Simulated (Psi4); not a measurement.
# One shape, several levels: Be2S2 ((BeS)2 ring)

We compute a comparison of 5 runs (HF/STO-3G, PBE0/def2-SVP, B3LYP/6-31G*, PBE0/def2-TZVP, MP2.5/6-311G**) of Be2S2 ((BeS)2 ring). 

The results are computed with Psi4 1.11.

### 1 Starting point

Be2S2: 4 atoms, total charge 0, spin state singlet. The shape comes from GFN2-xTB, which is rough for such elements, and wasn't checked as a minimum.

Bond lengths: Be1–S2 1.971 Å, S2–Be3 1.976 Å, Be1–S4 1.975 Å, Be3–S4 1.972 Å. Angles: Be1–S2–Be3 60.4°, S2–Be1–S4 119.6°, S2–Be3–S4 119.6°, Be1–S4–Be3 60.4°.

### 2 Energy and gradient at HF/STO-3G (run 1)

input.in

```
memory 1.6 GB

molecule geom {
  Be    -0.30917809     0.86632604    -1.63465089
  S      2.92523935     1.34486139     0.14913719
  Be     0.30906471    -0.86632604     1.63616267
  S     -2.92512597    -1.34486139    -0.15064897
  units au
  symmetry c1
}

set basis STO-3G
set puream true
set e_convergence 1e-09
set d_convergence 1e-08
set scf_type pk

e, wfn = gradient('scf', return_wfn=True)
oeprop(wfn, 'LOWDIN_CHARGES', 'MULLIKEN_CHARGES', 'MAYER_INDICES', title='SCF')
print_variables()
```

On the command line:

```
psi4 -i input.in -o input.out -n 1
```

input.out:

```text
Psi4 1.11 release

gradient() will perform analytic gradient computation.

   => Loading Basis Set <=

    Name: STO-3G
    Role: ORBITAL
    Keyword: BASIS

         ---------------------------------------------------------
                                   SCF
                              RHF Reference
                        1 Threads,   1525 MiB Core
         ---------------------------------------------------------

  ==> Geometry <==

    Molecular point group: c1
    Full point group: C1

    Geometry (in Bohr), charge = 0, multiplicity = 1:

[... 88 lines left out ...]
   @RHF iter   2:  -815.36178901897210   -1.03298e-01   5.26180e-03 DIIS/ADIIS
[... 3 lines left out ...]
   @RHF iter   6:  -815.38367734826295   -7.50639e-07   5.04321e-06 DIIS
[... 3 lines left out ...]
   @RHF iter  10:  -815.38367740882029   -1.25056e-12   8.20754e-09 DIIS
[... 33 lines left out ...]
    Nuclear Repulsion Energy =            112.6218467842891755
[... 17 lines left out ...]
 Dipole X            :         -0.0000304            0.0000902            0.0000598
[... 114 lines left out ...]
  "SCF TOTAL ENERGY"         =>    -815.383677408820
[... 2 lines left out ...]
  Array Variable Map:
  ----------------------------------------------------------------------------
  "CURRENT DIPOLE"           =>       0.000059804285 ... 0.001786611841 1 by 3
  "CURRENT GRADIENT"         =>      -0.003773539665 ... -0.002921493308 4 by 3
  "HF TOTAL GRADIENT"        =>      -0.003773539665 ... -0.002921493308 4 by 3
  "SCF DIPOLE"               =>       0.000059804285 ... 0.001786611841 1 by 3
  "SCF TOTAL ENERGIES"       =>    -813.647893073451 ... -815.383677408820 1 by 11
  "SCF TOTAL GRADIENT"       =>      -0.003773539665 ... -0.002921493308 4 by 3

    Psi4 run time: 0:00:00.62
```

Wall time 1.6 s (1 thread of AMD EPYC 9R45 (Zen 5), shared host); peak memory 0.18 GiB.

### 3 A single-point energy at PBE0/def2-SVP (run 2)

be2s2.dat

```
memory 1.6 GB

molecule system {
  0 1
  Be    -0.163610     0.458440    -0.865020
  S      1.547970     0.711670     0.078920
  Be     0.163550    -0.458440     0.865820
  S     -1.547910    -0.711670    -0.079720
  units angstrom
  symmetry c1
}

set basis def2-SVP
set puream true
set e_convergence 1e-09
set d_convergence 1e-08
set scf_type pk
set dft_radial_points 99
set dft_spherical_points 590

e_tot, wfn = energy("pbe0", return_wfn=True)
```

On the command line:

```
psi4 -n 1 be2s2.dat be2s2.out
```

be2s2.out:

```text
Psi4 1.11 release

   => Loading Basis Set <=

    Name: DEF2-SVP
    Role: ORBITAL
    Keyword: BASIS

         ---------------------------------------------------------
                                   SCF
                              RKS Reference
                        1 Threads,   1525 MiB Core
         ---------------------------------------------------------

  ==> Geometry <==

    Molecular point group: c1
    Full point group: C1

    Geometry (in Angstrom), charge = 0, multiplicity = 1:

[... 138 lines left out ...]
   @RKS iter SAD:  -825.02985064340669   -8.25030e+02   0.00000e+00
[... 3 lines left out ...]
   @RKS iter   4:  -825.37935570719060   -2.46235e-03   1.35187e-04 DIIS/ADIIS
[... 3 lines left out ...]
   @RKS iter   8:  -825.37939589937832   -8.67431e-11   1.31457e-07 DIIS
[... 31 lines left out ...]
    Final Occupation by Irrep:
[... 11 lines left out ...]
    Two-Electron Energy =                 468.3426528246486669
[... 3 lines left out ...]
    Total Energy =                       -825.3793958994226614
[... 1 line left out ...]
Computation Completed

Properties will be evaluated at   0.000000,   0.000000,   0.000000 [a0]

Properties computed using the SCF density matrix

 Multipole Moments:

 ------------------------------------------------------------------------------------
     Multipole            Electronic (a.u.)      Nuclear  (a.u.)        Total (a.u.)
 ------------------------------------------------------------------------------------

 L = 1.  Multiply by 2.5417464519 to convert [e a0] to [Debye]
 Dipole X            :         -0.0000672            0.0000902            0.0000230
 Dipole Y            :         -0.0004277            0.0000000           -0.0004277
 Dipole Z            :          0.0032075           -0.0012030            0.0020045
 Magnitude           :                                                    0.0020497

 ------------------------------------------------------------------------------------

	total time  =          4 seconds =       0.07 minutes

    Psi4 run time: 0:00:03.88
```

Run time: 5.1 s. Hardware: 1 thread of AMD EPYC 9R45 (Zen 5), shared host; peak memory 0.51 GiB.

Runs 3 to 4 aren't shown in full; the table further down has their settings and results.

### 4 A single-point energy at MP2.5/6-311G(d,p) (density fitting, density fitting for correlation) (run 5)

run.py

```python
import psi4

psi4.set_memory(1600000000)
psi4.set_num_threads(1)
psi4.set_output_file('psi4.out', False)

molecule = psi4.geometry("""
0 1
Be    -0.163610     0.458440    -0.865020
S      1.547970     0.711670     0.078920
Be     0.163550    -0.458440     0.865820
S     -1.547910    -0.711670    -0.079720
symmetry c1
no_reorient
no_com
""")

psi4.set_options({
    'reference': 'rhf',
    'freeze_core': True,
    'mp_type': 'df',
})

e = psi4.energy('mp2.5/6-311G**')
print(f'mp2.5/6-311G** energy: {e:.10f} Eh')
```

On the command line:

```
python run.py
```

psi4.out:

```text
Psi4 1.11 release

    For method 'MP2.5', SCF Algorithm Type (re)set to DISK_DF.

   => Loading Basis Set <=

    Name: 6-311G**
    Role: ORBITAL
    Keyword: BASIS

         ---------------------------------------------------------
                                   SCF
                              RHF Reference
                        1 Threads,   1525 MiB Core
         ---------------------------------------------------------

  ==> Geometry <==

    Molecular point group: c1
    Full point group: C1

    Geometry (in Angstrom), charge = 0, multiplicity = 1:

[... 91 lines left out ...]
   @DF-RHF iter   1:  -824.40174781743963   -6.39483e-01   5.06839e-03 ADIIS/DIIS
[... 4 lines left out ...]
   @DF-RHF iter   6:  -824.48408527658398   -1.32161e-05   6.82487e-06 DIIS
[... 4 lines left out ...]
  Energy and wave function converged.
[... 36 lines left out ...]
    Two-Electron Energy =                 426.6864313736450072
[... 65 lines left out ...]
  DIE_IF_NOT_CONVERGED          => (empty)
[... 61 lines left out ...]
  PCG_CONVERGENCE               => (empty)
[... 68 lines left out ...]
	DF-MP2 Total Energy (a.u.)         :  -824.81448547223351
[... 2 lines left out ...]
	=======================================================================
	================ MP2.5 FINAL RESULTS ==================================
	=======================================================================
	Nuclear Repulsion Energy (a.u.)    :   112.62184674342123
	SCF Energy (a.u.)                  :  -824.48408608130410
	REF Energy (a.u.)                  :  -824.48408608130410
	DF-MP3 Correlation Energy (a.u.)   :    -0.35336118077248
	DF-MP3 Total Energy (a.u.)         :  -824.83744726207658
	DF-MP2.5 Correlation Energy (a.u.) :    -0.34188028585091
	DF-MP2.5 Total Energy (a.u.)       :  -824.82596636715505
	=======================================================================

	total time  =          1 seconds =       0.02 minutes
```

On the terminal:

```text
mp2.5/6-311G** energy: -824.8259663672 Eh
```

Wall time 2.8 s (1 thread of AMD EPYC 9R45 (Zen 5), shared host); peak memory 0.25 GiB.

### 5 All runs side by side

| run | level | task | integrals | integral approximation | energy (Eh) | dipole moment (D) | HOMO energy (eV) | LUMO energy (eV) | wall time |
| --- | --- | --- | --- | --- | --- | --- | --- | --- | --- |
| 1 | HF/STO-3G | gradient | pk | none | -815.383677 | 0.00 | -5.89 | 3.20 | 1.6 s |
| 2 | PBE0/def2-SVP | energy | pk | none | -825.379396 | 0.01 | -6.84 | -2.96 | 5.1 s |
| 3 | B3LYP/6-31G* (spherical functions) | energy | pk | none | -826.002378 | 0.00 | -6.53 | -2.98 | 6 s |
| 4 | PBE0/def2-TZVP | gradient | pk | none | -825.693364 | 0.00 | -6.85 | -2.85 | 17 s |
| 5 | MP2.5/6-311G** (density fitting, density fitting for correlation) | energy | df | program's default | -824.825966 | – | -9.35 | -0.29 | 2.8 s |

### 6 Summary of results

```
                                           quantity          value
                                run 5: total energy  -824.82597 Eh
         run 5: HOMO energy (Hartree–Fock orbitals)       -9.35 eV
         run 5: LUMO energy (Hartree–Fock orbitals)       -0.29 eV
       run 5: HOMO–LUMO gap (Hartree–Fock orbitals)        9.07 eV
run 5: correlation energy (12 core orbitals frozen)     -341.9 mEh
```

What this shows: Among the runs that give it from their own density at one geometry, the HOMO–LUMO gap runs from 3.55 eV (B3LYP/6-31G*) to 9.09 eV (HF/STO-3G). Totals of different functionals can't be ranked against each other. All runs together took 33 s, the longest 17 s.
